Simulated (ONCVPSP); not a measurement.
# Pseudopotential generation for Ru: ONCV, PBE

Do these settings give a usable potential? It is generated, then checked for transferability, scattering, ghosts and hardness.

The numbers are computed with ONCVPSP 4.0.1.1 (patched build) (PBE, scalar-relativistic, spin-unpolarised reference atom).

**1. Settings**

Typed settings, in words:

* element: ruthenium (Ru, Z = 44)
* type: optimised norm-conserving Vanderbilt (ONCV)
* frozen core: [Kr]
* valence charge: 8
* reference configuration: 4d7 5s0.75 5p0.25
* partial waves: 5s: rc 2.40 bohr, ncon 3, nbas 6, qcut 2.2 1/bohr, 2 projectors, debl 3 Ha; 5p: rc 2.70 bohr, ncon 3, nbas 7, qcut 2.7 1/bohr, 2 projectors, debl 1 Ha; 4d: rc 1.65 bohr, ncon 5, nbas 10, qcut 10.5 1/bohr, 1 projector
* local potential: polynomial inside 1.15 bohr (lpopt 5, dvloc0 0 Ha)
* core correction: not asked for

An earlier all-electron run gives the scale for the radii.

All-electron outer shells of the reference configuration (PBE, scalar-relativistic, ld1.x):

| shell | level (eV) | outermost node (bohr) | outermost maximum (bohr) |
| --- | --- | --- | --- |
| 4s | -76.81 | 0.48 | 0.92 |
| 4p | -46.86 | 0.49 | 0.98 |
| 4d | -5.63 | 0.48 | 1.21 |
| 5s | -4.54 | 1.24 | 2.73 |
| 5p | -1.16 | 1.41 | 3.92 |

**2. The generation run**

File Ru.dat:

```
# ATOM AND REFERENCE CONFIGURATION
# atsym  z   nc   nv     iexc    psfile
  Ru 44.00    8    3        4      upf
#
#   n    l    f
    1    0    2.00
    2    0    2.00
    2    1    6.00
    3    0    2.00
    3    1    6.00
    3    2   10.00
    4    0    2.00
    4    1    6.00
    4    2    7.00
    5    0    0.75
    5    1    0.25
#
# PSEUDOPOTENTIAL AND OPTIMIZATION
# lmax
    2
#
#   l,   rc,      ep,       ncon, nbas, qcut
    0    2.40    0.00    3    6    2.20
    1    2.70    0.00    3    7    2.70
    2    1.65    0.00    5   10   10.50
#
# LOCAL POTENTIAL
# lloc, lpopt,  rc(5),   dvloc0
    4    5    1.15    0.00
#
# VANDERBILT-KLEINMAN-BYLANDER PROJECTORs
# l, nproj, debl
    0    2    3.00
    1    2    1.00
    2    1    1.60
#
# MODEL CORE CHARGE
# icmod, fcfact, rcfact
    0    0.00    0.00
#
# LOG DERIVATIVE ANALYSIS
# epsh1, epsh2, depsh
   -2.00    5.00    0.02
#
# OUTPUT GRID
# rlmax, drl
    6.00    0.01
#
# TEST CONFIGURATIONS
# ncnf
    4
# nvcnf
#   n    l    f
    3
    4    2    7.00
    5    0    1.00
    5    1    0.00
#
    3
    4    2    7.00
    5    0    0.00
    5    1    0.00
#
    3
    4    2    6.00
    5    0    0.00
    5    1    0.00
#
    3
    4    2    6.00
    5    0    1.00
    5    1    0.00
#
```

The run is started by

```console
$ oncvpsp.x < Ru.dat > Ru.out
```

What the program wrote to Ru.out (without the consistency checks and plot data):

```text
ONCVPSP  (Optimized Norm-Conservinng Vanderbilt PSeudopotential)
scalar-relativistic version 4.0.1.1, modified

#   n    l    f        energy (Ha)
    1    0    2.00    -8.0620820E+02
    2    0    2.00    -1.1592879E+02
    2    1    6.00    -1.0382685E+02
    3    0    2.00    -2.0427874E+01
    3    1    6.00    -1.6450799E+01
    3    2   10.00    -1.0052421E+01
    4    0    2.00    -2.8227354E+00
    4    1    6.00    -1.7220726E+00
    4    2    7.00    -2.0690852E-01
    5    0    0.75    -1.6697797E-01
    5    1    0.25    -4.2499786E-02

Reference configufation results
  iterations    32
  all-electron total energy (Ha)   -4.53072180D+03

Begin loop to  construct optimized pseudo wave functions
and semi-local pseudopoentials for all angular momenta

   Wellstate for l =  0  n =  7
     eigenvalue =   2.8330
     asymptotic potential =   3.3330
     half-point radius =  3.8383

Calculating optimized projector #   1

 for l=   0

    Fraction of norm inside rc  0.233005
    Optimizing pswf for qcut=   2.19 a_B^-1,  ecut=   2.41 Ha
    Residual kinetic energy error=  3.50D-03 Ha

    Energy error per electron        Cutoff
         Ha          eV             Ha
         0.01000     0.27211        1.73
         0.00100     0.02721        5.14
         0.00010     0.00272       13.84
         0.00001     0.00027       23.03

Calculating optimized projector #   2

 for l=   0

    Fraction of norm inside rc  0.157341
    Optimizing pswf for qcut=   2.19 a_B^-1,  ecut=   2.41 Ha
    Residual kinetic energy error=  3.26D-01 Ha

    Energy error per electron        Cutoff
         Ha          eV             Ha
         0.01000     0.27211       10.29
         0.00100     0.02721       20.00
         0.00010     0.00272       24.27
         0.00001     0.00027       38.86

   Wellstate for l =  1  n =  6
     eigenvalue =   0.9575
     asymptotic potential =   1.4575
     half-point radius =  4.5759

Calculating optimized projector #   1

 for l=   1

    Fraction of norm inside rc  0.094765
    Optimizing pswf for qcut=   2.70 a_B^-1,  ecut=   3.65 Ha
    Residual kinetic energy error=  4.38D-05 Ha

    Energy error per electron        Cutoff
         Ha          eV             Ha
         0.01000     0.27211        0.43
         0.00100     0.02721        1.77
         0.00010     0.00272        3.30
         0.00001     0.00027        6.58

Calculating optimized projector #   2

 for l=   1

    Fraction of norm inside rc  0.301374
    Optimizing pswf for qcut=   2.70 a_B^-1,  ecut=   3.65 Ha
    Residual kinetic energy error=  5.29D-03 Ha

    Energy error per electron        Cutoff
         Ha          eV             Ha
         0.01000     0.27211        3.35
         0.00100     0.02721       12.83
         0.00010     0.00272       34.95
         0.00001     0.00027       70.72

Calculating optimized projector #   1

 for l=   2

    Fraction of norm inside rc  0.572093
    Optimizing pswf for qcut=  10.50 a_B^-1,  ecut=  55.17 Ha
    Residual kinetic energy error=  1.13D-08 Ha

    Energy error per electron        Cutoff
         Ha          eV             Ha
         0.01000     0.27211       19.33
         0.00100     0.02721       25.93
         0.00010     0.00272       31.75
         0.00001     0.00027       36.70

Construct Vanderbilt / Kleinmman-Bylander projectors

B matrix Hermiticity error, ll=   0
   1   2   -1.3773E-04

  Orthonormal projector coefficients  1.0135E+01  1.2111E+00

B matrix Hermiticity error, ll=   1
   1   2    2.7022E-05

  Orthonormal projector coefficients  4.2852E+00  4.3673E-01

Pseudoatom total energy  -16.140269

Diagnostic tests using Vanderbilt-Kleinman-Bylander pseudopotentials
  1 or more projectors used as specified by nproj input data

   l    rcore       rmatch      e in        delta e   norm test  slope test

   0   2.4064553   2.4795205  -0.1669780   0.0000121   1.0000504   0.9996850
   0   2.4064553   2.4795205   2.8330220   0.0000396   1.0002470   1.0002470

   1   2.7122981   2.7946493  -0.0424998  -0.0000009   0.9999759   1.0000167
   1   2.7122981   2.7946493   0.9575002   0.0001602   1.0001298   1.0001298

   2   1.6508401   1.7009632  -0.2069085  -0.0000007   1.0000006   1.0000074

 Testing for bound ghosts
   n   l    E NL Schr. Eq   E Basis Diag.   E Cutoff

       0                       -3.365590     21.47  WARNING - GHOST(-)
   1   0       -0.166966       -0.160057     21.47

       1                       -1.317937     29.84  WARNING - GHOST(-)
   2   1       -0.042501       -0.021405     29.84

   3   2       -0.206909       -0.201514    162.51

 Testing for highly-localized positive-energy ghosts
       l    <radius>/rc     E Basis Diag.   E Cutoff

Test configuration 0

   n   l     f        eae           eps        diff
   1   0  2.0000 -806.20820360
   2   0  2.0000 -115.92878562
   2   1  6.0000 -103.82685349
   3   0  2.0000  -20.42787381
   3   1  6.0000  -16.45079949
   3   2 10.0000  -10.05242108
   4   0  2.0000   -2.82273539
   4   1  6.0000   -1.72207264
   4   2  7.0000   -0.20690852   -0.20690919   -6.78D-07
   5   0  0.7500   -0.16697797   -0.16696583    1.21D-05
   5   1  0.2500   -0.04249979   -0.04250072   -9.33D-07

    Total energies and differences
      AE_ref= -4.53072180D+03  AE_tst= -4.53072180D+03  dif=  0.00D+00
      PS_ref= -1.61402689D+01  PS_tst= -1.61402689D+01  dif=  7.11D-15
      PSP excitation error= -7.11D-15

Test configuration 1

   n   l     f        eae           eps        diff
   1   0  2.0000 -806.19226258
   2   0  2.0000 -115.91337527
   2   1  6.0000 -103.81142209
   3   0  2.0000  -20.41224764
   3   1  6.0000  -16.43517702
   3   2 10.0000  -10.03684495
   4   0  2.0000   -2.80659264
   4   1  6.0000   -1.70576332
   4   2  7.0000   -0.19118430   -0.19128769   -1.03D-04
   5   0  1.0000   -0.15580714   -0.15585482   -4.77D-05

    Total energies and differences
      AE_ref= -4.53072180D+03  AE_tst= -4.53075259D+03  dif= -3.08D-02
      PS_ref= -1.61402689D+01  PS_tst= -1.61710648D+01  dif= -3.08D-02
      PSP excitation error=  9.97D-06

Test configuration 2

   n   l     f        eae           eps        diff
   1   0  2.0000 -806.46376883
   2   0  2.0000 -116.18083304
   2   1  6.0000 -104.07911963
   3   0  2.0000  -20.68091432
   3   1  6.0000  -16.70382927
   3   2 10.0000  -10.30517050
   4   0  2.0000   -3.07860716
   4   1  6.0000   -1.97905601
   4   2  7.0000   -0.46095259   -0.45908797    1.86D-03

    Total energies and differences
      AE_ref= -4.53072180D+03  AE_tst= -4.53048460D+03  dif=  2.37D-01
      PS_ref= -1.61402689D+01  PS_tst= -1.59033737D+01  dif=  2.37D-01
      PSP excitation error=  3.12D-04

Test configuration 3

psatom: WARNING lschvkbb convergence error n,l,iter=   2   1   4
ea(ii),et,emin,emax -4.651617E-02 -5.116779E-02 -5.116779E-02 -5.116779E-02
run_config: WARNING for fully non-local PS atom, stg. 1
 WARNING no output for configuration 4

Test configuration 4

   n   l     f        eae           eps        diff
   1   0  2.0000 -806.60776839
   2   0  2.0000 -116.33371297
   2   1  6.0000 -104.23141546
   3   0  2.0000  -20.83098165
   3   1  6.0000  -16.85391937
   3   2 10.0000  -10.45601458
   4   0  2.0000   -3.21726835
   4   1  6.0000   -2.11136842
   4   2  6.0000   -0.56602043   -0.56845239   -2.43D-03
   5   0  1.0000   -0.43270096   -0.43132488    1.38D-03

    Total energies and differences
      AE_ref= -4.53072180D+03  AE_tst= -4.53038097D+03  dif=  3.41D-01
      PS_ref= -1.61402689D+01  PS_tst= -1.57984443D+01  dif=  3.42D-01
      PSP excitation error= -9.92D-04
```

Wall time 5.1 s (1 thread of Neoverse-N1, shared host).

Partial waves on a coarse radial grid (AE all-electron, PS pseudo):

| r (bohr) | 5s AE | 5s PS | 4d AE | 4d PS |
| --- | --- | --- | --- | --- |
| 0.135 | -0.0720 | 0.0092 | -0.2523 | 0.0076 |
| 0.270 | 0.1619 | 0.0205 | -0.3829 | 0.0558 |
| 0.405 | 0.0877 | 0.0353 | -0.1783 | 0.1632 |
| 0.540 | -0.1041 | 0.0543 | 0.1309 | 0.3183 |
| 0.675 | -0.2368 | 0.0777 | 0.4074 | 0.4880 |
| 0.810 | -0.2709 | 0.1049 | 0.6087 | 0.6368 |
| 0.945 | -0.2256 | 0.1357 | 0.7331 | 0.7418 |
| 1.080 | -0.1324 | 0.1698 | 0.7948 | 0.7978 |
| 1.215 | -0.0183 | 0.2076 | 0.8115 | 0.8127 |
| 1.350 | 0.0984 | 0.2496 | 0.7986 | 0.7989 |
| 1.485 | 0.2074 | 0.2961 | 0.7675 | 0.7675 |
| 1.620 | 0.3033 | 0.3468 | 0.7263 | 0.7263 |
| 1.755 | 0.3843 | 0.3998 | 0.6801 | 0.6801 |
| 1.890 | 0.4504 | 0.4523 | 0.6323 | 0.6323 |
| 2.025 | 0.5024 | 0.5004 | 0.5851 | 0.5851 |
| 2.160 | 0.5419 | 0.5405 | 0.5395 | 0.5395 |
| 2.295 | 0.5702 | 0.5700 | 0.4963 | 0.4963 |
| 2.430 | 0.5890 | 0.5890 | 0.4558 | 0.4558 |
| 2.565 | 0.5997 | 0.5996 | 0.4181 | 0.4181 |
| 2.700 | 0.6035 | 0.6035 | 0.3833 | 0.3833 |
| 2.835 | 0.6016 | 0.6016 | 0.3511 | 0.3511 |
| 2.970 | 0.5951 | 0.5951 | 0.3214 | 0.3214 |
| 3.105 | 0.5848 | 0.5848 | 0.2942 | 0.2942 |
| 3.240 | 0.5714 | 0.5714 | 0.2693 | 0.2693 |
| 3.375 | 0.5557 | 0.5557 | 0.2464 | 0.2464 |
| 3.510 | 0.5381 | 0.5381 | 0.2254 | 0.2254 |

**3. Transferability, from the output's test configurations**

1 test gave no usable energy difference (4d6 5s0 5p0).

The tests as a table, with energies relative to 4d7 5s0.75 5p0.25.

```tsv
valence configuration	charge	ΔE all-electron (eV)	error AE − PS (meV)
4d7 5s1 5p0	0	-0.838	+0.3
4d7 5s0 5p0	+1	6.455	+8.5
4d6 5s1 5p0	+1	9.275	-27
```

**4. Logarithmic derivatives**

Taken from the files of the generation run. The phase is arctan(r·R′/R) of the radial function R, unwrapped, with energies in Ha. A pole is an energy at which the radial function vanishes at the test radius. The pseudo phase is shifted by a multiple of π to meet the all-electron one at the reference energy. Levels narrower than the energy grid can be missing from the poles. The last column is the largest difference on the grid between −0.5 and +0.5 Ha.

| channel | radius (bohr) | reference (Ha) | poles AE | poles PS | window around the reference with phases within 0.05 rad (Ha) | largest difference near zero (rad) |
| --- | --- | --- | --- | --- | --- | --- |
| s | 2.44 | -0.17 | 1.52 | 1.50, 4.22 | below 3.4 | 0.002 |
| p | 2.74 | -0.04 | -1.70, 1.45 | -1.32, 1.44, 3.79 | -1.3 to 2.2 | 0.002 |
| d | 1.67 | -0.21 | 1.07 | 1.06 | below 3.2 | 0.001 |

Phases (rad) along the scan:

| E (Ha) | s AE | s PS | d AE | d PS |
| --- | --- | --- | --- | --- |
| -1.98 | 1.279 | 1.267 | 1.023 | 1.022 |
| -1.62 | 1.220 | 1.211 | 0.880 | 0.878 |
| -1.26 | 1.126 | 1.119 | 0.612 | 0.610 |
| -0.90 | 0.946 | 0.939 | 0.078 | 0.075 |
| -0.54 | 0.494 | 0.490 | -0.636 | -0.637 |
| -0.18 | -0.481 | -0.481 | -1.088 | -1.088 |
| 0.18 | -1.100 | -1.102 | -1.316 | -1.317 |
| 0.54 | -1.337 | -1.339 | -1.448 | -1.449 |
| 0.90 | -1.454 | -1.457 | -1.537 | -1.538 |
| 1.26 | -1.528 | -1.532 | -1.605 | -1.608 |
| 1.62 | -1.585 | -1.588 | -1.666 | -1.670 |
| 1.98 | -1.636 | -1.639 | -1.725 | -1.732 |
| 2.34 | -1.692 | -1.694 | -1.790 | -1.802 |
| 2.70 | -1.766 | -1.766 | -1.871 | -1.891 |
| 3.06 | -1.890 | -1.893 | -1.984 | -2.023 |
| 3.42 | -2.194 | -2.276 | -2.165 | -2.248 |
| 3.78 | -3.241 | -3.992 | -2.496 | -2.685 |
| 4.14 | -4.153 | -4.638 | -3.085 | -3.380 |
| 4.50 | -4.412 | -5.056 | -3.712 | -3.924 |
| 4.86 | -4.520 | -6.747 | -4.080 | -4.202 |

**5. Convergence and ghost test**

From the same output: the cutoffs (Ha) at which the residual kinetic energy of the hardest occupied pseudo-wave falls to 1 and 0.1 mHa per electron are 26 Ha and 32 Ha.

The program's own ghost test: GHOST(-) flagged for s at -91.6 eV, p at -35.9 eV; no localised positive-energy state flagged.

Cutoff (Ha) at which the first wave of each channel reaches a given error (Ha per electron):

| error | s | p | d |
| --- | --- | --- | --- |
| 1.0e-02 | 1.7 | 0.4 | 19.3 |
| 3.2e-03 | 2.6 | 0.8 | 22.7 |
| 1.0e-03 | 5.1 | 1.8 | 25.9 |
| 3.2e-04 | 11.1 | 2.6 | 28.8 |
| 1.0e-04 | 13.8 | 3.3 | 31.7 |
| 3.2e-05 | 16.7 | 4.1 | 34.3 |
| 1.0e-05 | 23.0 | 6.6 | 36.7 |

**6. What came out**

```
                                                quantity                                       value
  cutoffs for 1 and 0.1 mHa per electron, occupied waves                             26 Ha and 32 Ha
                                            bound ghosts              s at -91.58 eV, p at -35.86 eV
                                          GHOST(+) flags                          none at low energy
                            largest test error (AE − PS)  -27 meV, for 4d6 5s1 5p0 (1 test unsolved)
largest phase difference near zero energy, channels read                                   0.002 rad
```

What this shows: It has a bound ghost (s, p), a state that the atom doesn't have, and that rules the file out. By total energies transferability is fair where solved: the largest error is 27 meV on 9.3 eV, for 4d6 5s1 5p0. Of the tests 1 gave no usable energy difference, which is a warning in itself. By its cutoff, 26 Ha for the looser tolerance, it is of middling hardness. At the looser tolerance the 4d wave is the slowest; 5s needs 5 Ha. Near zero energy the phases of the channels with partial waves agree within 0.002 rad. All of this concerns the isolated atom, not yet a solid.
